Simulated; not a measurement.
A first try at a ladder of methods at one geometry of AsH7SSi2, SMILES [SiH3][SiH](S)[AsH2], using the program's Python interface.

The script, `methods_ash7ssi2.py`:
```python
"""One geometry of AsH7SSi2, method by method."""

import logging
import sys

import dft

logging.basicConfig(stream=sys.stdout, format="%(name)s: %(message)s")
log = logging.getLogger("dft_job")
log.setLevel(logging.INFO)

geometry = (
    dft.Crystal.molecule()
    .atom("Si", (-1.0298, 1.2083, -0.303))
    .atom("Si", (-0.0703, -0.5247, 0.584))
    .atom("S", (1.1139, 0.114, 2.2234))
    .atom("As", (1.3493, -1.5232, -1.0184))
    .atom("H", (-1.9031, 0.8108, -1.4676))
    .atom("H", (-1.9267, 1.9138, 0.6971))
    .atom("H", (-0.0332, 2.2063, -0.7805))
    .atom("H", (-1.0404, -1.4617, 1.0485))
    .atom("H", (1.5817, -1.1861, 2.5317))
    .atom("H", (1.8893, -0.16, -1.4235))
    .atom("H", (0.1346, -1.4545, -2.0711))
)

base = (
    geometry.calculation()
    .basis(gaussian="def2-SVP")
    .basis(500)
)

methods = ["mp2", "ccsd", "ccsd_t"]
reports = [base.correlation(m).run(threads=1).report for m in methods]
log.info(f"Hartree-Fock reference {reports[0]['reference_energy_ev'] / 27.211386246:.6f} Ha")
best = reports[-1]["free_energy_ev"] - reports[-1]["reference_energy_ev"]
for method, each in zip(methods, reports):
    gained = each["free_energy_ev"] - each["reference_energy_ev"]
    log.info(f"{method:8s} total {each['free_energy_ev'] / 27.211386246:.6f} Ha  correlation {gained:9.4f} eV  ({100 * gained / best:.1f} % of the last)")
```

Running `python methods_ash7ssi2.py` prints:
```text
Traceback (most recent call last):
  File "methods_ash7ssi2.py", line 34, in <module>
    reports = [base.correlation(m).run(threads=1).report for m in methods]
               ~~~~~~~~~~~~~~~~~~~~~~~^^^^^^^^^^^
  ...
dft.RefusalError: invalid value for `basis.gaussian`: such a run doesn't read basis.ecutwfc; remove what it names
```
(Library frames cut from the traceback.)

What is wrong, and how is it mended?

The fault: a plane-wave cutoff beside a Gaussian basis. Mended:

```diff
--- before
+++ after
@@ -26,7 +26,3 @@
 
-base = (
-    geometry.calculation()
-    .basis(gaussian="def2-SVP")
-    .basis(500)
-)
+base = geometry.calculation().basis(gaussian="def2-SVP")
```

The mended script runs so:

Running `python methods_ash7ssi2.py` prints:
```text
dft_job: Hartree-Fock reference -3213.091722 Ha
dft_job: mp2      total -3213.667944 Ha  correlation  -15.6798 eV  (87.4 % of the last)
dft_job: ccsd     total -3213.731664 Ha  correlation  -17.4137 eV  (97.1 % of the last)
dft_job: ccsd_t   total -3213.750695 Ha  correlation  -17.9316 eV  (100.0 % of the last)
```

What to keep in mind:
- Total energies depend on the basis set; only differences at equal settings carry meaning.
- The geometry is a force-field or estimated start, not a minimum of this method, and the basis set is short of its limit. A lower total doesn't mark the better method: functionals have no common bound, and MP2 and coupled cluster aren't variational.
- Inner cores stay frozen; a filled d shell under the valence of the heavier atoms is correlated with it.
- Timing: 26 s on 1 thread of Intel(R) Xeon(R) 6975P-C (Granite Rapids) (shared host), peak memory 0.63 GiB.

(Lines on the test bed's own set-up are left out of the output.)
